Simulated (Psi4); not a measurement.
# PBE/6-31G(d) (spherical functions) run of BPH3F3 (SMILES [BH3-][P+](F)(F)F)

What is the vertical ionisation energy of BPH3F3 at PBE/6-31G* (spherical functions)? 

The calculation is run with Psi4 1.11.

6 further runs of the same task are left out: 4 that didn't finish, 2 set aside as unsound or not needed.

## 1. Starting point

The species is BPH3F3 (8 atoms), meant as a singlet with charge 0. As SMILES, `[BH3-][P+](F)(F)F`. Geometry: relaxed at PBE0-D4/def2-TZVP.

Bond lengths: B1–P2 1.835 Å, P2–F3 1.542 Å, P2–F4 1.542 Å, P2–F5 1.542 Å, B1–H6 1.207 Å, B1–H7 1.207 Å, B1–H8 1.207 Å. Some angles: B1–P2–F3 117.7°, B1–P2–F4 117.7°, B1–P2–F5 117.7°, F3–P2–F4 100.1°, F3–P2–F5 100.1°, F4–P2–F5 100.1°, P2–B1–H6 102.9°, P2–B1–H7 102.9°, P2–B1–H8 102.9°, H6–B1–H7 115.1°.

## 2. A single-point energy at PBE/6-31G(d) (spherical functions)

Input file input.inp:

```
memory 2200 mb

molecule {
  0 1
  B
  P 1 r2
  F 2 r3 1 a3
  F 2 r4 3 a4 1 d4
  F 2 r5 3 a5 4 d5
  H 1 r6 2 a6 3 d6
  H 1 r7 6 a7 2 d7
  H 1 r8 7 a8 6 d8

  r2 = 1.834994
  r3 = 1.542222
  a3 = 117.6987
  r4 = 1.542227
  a4 = 100.12586
  d4 = -128.84125
  r5 = 1.542225
  a5 = 100.12601
  d5 = -102.31651
  r6 = 1.207337
  a6 = 102.92326
  d6 = -60.01517
  r7 = 1.207317
  a7 = 115.14661
  d7 = 111.18907
  r8 = 1.207332
  a8 = 115.14737
  d8 = -137.6349
  symmetry c1
}

set basis 6-31G*
set puream true
set e_convergence 1e-09
set d_convergence 1e-08
set scf_type pk
set dft_radial_points 99
set dft_spherical_points 590

e_tot, wfn = energy('pbe', return_wfn=True)
oeprop(wfn, 'MULLIKEN_CHARGES', 'DIPOLE', 'LOWDIN_CHARGES', title='PBE')
print_variables()
```

On the command line:

```bash
$ psi4 input.inp input.out -n 1
```

input.out:

```text
[...]
  Running in c1 symmetry.
[...]
  Nuclear repulsion =  269.858134463419049
[...]
  Multiplicity = 1
[...]
  Nalpha       = 25
  Nbeta        = 25
[...]
    Number of basis functions: 80
[...]
   @RKS iter   1:  -666.86052795642865    9.72228e-02   8.10917e-03 ADIIS/DIIS
[...]
   @RKS iter  11:  -667.09243787095193   -4.20641e-12   2.30759e-09 DIIS
[...]
    Orbital Energies [Eh]
    ---------------------
    Doubly Occupied:
       1A    -76.515760     2A    -24.341032     3A    -24.340972
       4A    -24.340972     5A     -6.493116     6A     -6.456899
       7A     -4.713175     8A     -4.713175     9A     -4.705521
      10A     -1.215868    11A     -1.161812    12A     -1.161811
      13A     -0.649392    14A     -0.536203    15A     -0.533229
      16A     -0.533228    17A     -0.453730    18A     -0.453729
      19A     -0.445780    20A     -0.417670    21A     -0.417669
      22A     -0.399922    23A     -0.306947    24A     -0.296658
      25A     -0.296657
[...]
  @RKS Final Energy:  -667.09243787095193
   => Energetics <=
    Nuclear Repulsion Energy =            269.8581344634190486
    One-Electron Energy =               -1459.8122294942231747
    Two-Electron Energy =                 582.3281293011202706
    DFT Exchange-Correlation Energy =     -59.4664721412679569
    Empirical Dispersion Energy =           0.0000000000000000
    VV10 Nonlocal Energy =                  0.0000000000000000
    Total Energy =                       -667.0924378709519260
[...]
 Multipole Moments:
 ------------------------------------------------------------------------------------
     Multipole            Electronic (a.u.)      Nuclear  (a.u.)        Total (a.u.)
 ------------------------------------------------------------------------------------
 L = 1.  Multiply by 2.5417464519 to convert [e a0] to [Debye]
 Dipole X            :         -0.0000246            0.0000149           -0.0000096
 Dipole Y            :          0.0001292           -0.0000854            0.0000438
 Dipole Z            :          6.6858328           -5.9344391            0.7513937
 Magnitude           :                                                    0.7513937
[...]
  Mulliken Charges: (a.u.)
   Center  Symbol    Alpha    Beta     Spin     Total
       1     B     2.73544  2.73544  0.00000 -0.47089
       2     P     6.93310  6.93310  0.00000  1.13381
       3     F     4.62499  4.62499  0.00000 -0.24997
       4     F     4.62499  4.62499  0.00000 -0.24997
       5     F     4.62498  4.62498  0.00000 -0.24997
       6     H     0.48550  0.48550  0.00000  0.02899
       7     H     0.48550  0.48550  0.00000  0.02901
       8     H     0.48550  0.48550  0.00000  0.02899
   Total alpha = 25.00000, Total beta = 25.00000, Total charge = -0.00000
[...]
```

It took 18 s on 1 thread of Intel Xeon Platinum 8259CL at 2.50GHz (Skylake/Cascade Lake), shared host; peak memory 1.1 GiB.

## 3. The doublet cation at the same level

Input file bf3h3p.dat:

```
memory 2200 mb

molecule system {
  1 2
  B     -0.079940     0.958130     0.502960
  P      0.055250    -0.662160    -0.347680
  F      0.301370    -1.910790     0.523410
  F     -1.155920    -1.141880    -1.173150
  F      1.178770    -0.833130    -1.390240
  H     -1.022770     0.798330     1.239980
  H     -0.266070     1.727350    -0.408780
  H      0.989320     1.064150     1.053500
  symmetry c1
}

set {
  reference            uks
  puream               true
  e_convergence        1e-09
  d_convergence        1e-08
  scf_type             pk
  dft_radial_points    99
  dft_spherical_points 590
  maxiter              100
}

energy("pbe/6-31G*")
print_variables()
```

On the command line:

```bash
$ psi4 bf3h3p.dat bf3h3p.out -n 1
```

bf3h3p.out:

```text
[...]
  Running in c1 symmetry.
[...]
  Nuclear repulsion =  269.858079594122216
[...]
  Multiplicity = 2
[...]
  Nalpha       = 25
  Nbeta        = 24
[...]
    Number of basis functions: 80
[...]
   @UKS iter   1:  -666.49706595763485    4.60684e-01   6.15540e-03 ADIIS/DIIS
[...]
   @UKS iter  24:  -666.65958519318167   -4.77485e-12   2.37958e-09 DIIS
[...]
   @S^2 Observed:                7.529586957E-01
[...]
    Orbital Energies [Eh]
    ---------------------
    Alpha Occupied:
       1A    -76.765194     2A    -24.570153     3A    -24.570110
       4A    -24.554475     5A     -6.771893     6A     -6.741480
       7A     -4.961387     8A     -4.961243     9A     -4.955659
      10A     -1.436173    11A     -1.385024    12A     -1.375165
      13A     -0.891620    14A     -0.792524    15A     -0.752050
      16A     -0.747881    17A     -0.694454    18A     -0.668444
      19A     -0.667996    20A     -0.637914    21A     -0.635587
      22A     -0.612104    23A     -0.606358    24A     -0.593110
      25A     -0.582639
    Alpha Virtual:
[...]
  @UKS Final Energy:  -666.65958519318167
   => Energetics <=
    Nuclear Repulsion Energy =            269.8580795941222163
    One-Electron Energy =               -1447.8575307283551865
    Two-Electron Energy =                 570.4304528018669771
    DFT Exchange-Correlation Energy =     -59.0905868608156908
    Empirical Dispersion Energy =           0.0000000000000000
    VV10 Nonlocal Energy =                  0.0000000000000000
    Total Energy =                       -666.6595851931816696
[...]
 Multipole Moments:
 ------------------------------------------------------------------------------------
     Multipole            Electronic (a.u.)      Nuclear  (a.u.)        Total (a.u.)
 ------------------------------------------------------------------------------------
 L = 1.  Multiply by 2.5417464519 to convert [e a0] to [Debye]
 Dipole X            :          0.3013493           -0.4372120           -0.1358627
 Dipole Y            :         -3.6122132            5.2400376            1.6278243
 Dipole Z            :         -1.8971654            2.7510784            0.8539130
 Magnitude           :                                                    1.8432141
[...]
```

Wall time 47 s (1 thread of Intel Xeon Platinum 8259CL at 2.50GHz (Skylake/Cascade Lake), shared host); peak memory 1.1 GiB.

## 4. Summary of results

At PBE/6-31G* (spherical functions):

```
                                          quantity          value
                      singlet BPH3F3: total energy  -667.09244 Eh
                     singlet BPH3F3: dipole moment         1.91 D
                       singlet BPH3F3: HOMO energy       -8.07 eV
                       singlet BPH3F3: LUMO energy       -0.43 eV
                     singlet BPH3F3: HOMO–LUMO gap        7.64 eV
                      doublet cation: total energy  -666.65959 Eh
doublet cation: HOMO energy (highest over α and β)      -15.50 eV
 doublet cation: LUMO energy (lowest over α and β)      -15.36 eV
                              doublet cation: ⟨S²⟩          0.753
vertical ionisation energy (to the doublet cation)      11.779 eV
```

In words: The vertical ionisation energy comes to 11.78 eV (272 kcal/mol). The negative HOMO energy of the first species, 8.07 eV, lies 3.71 eV below that difference.
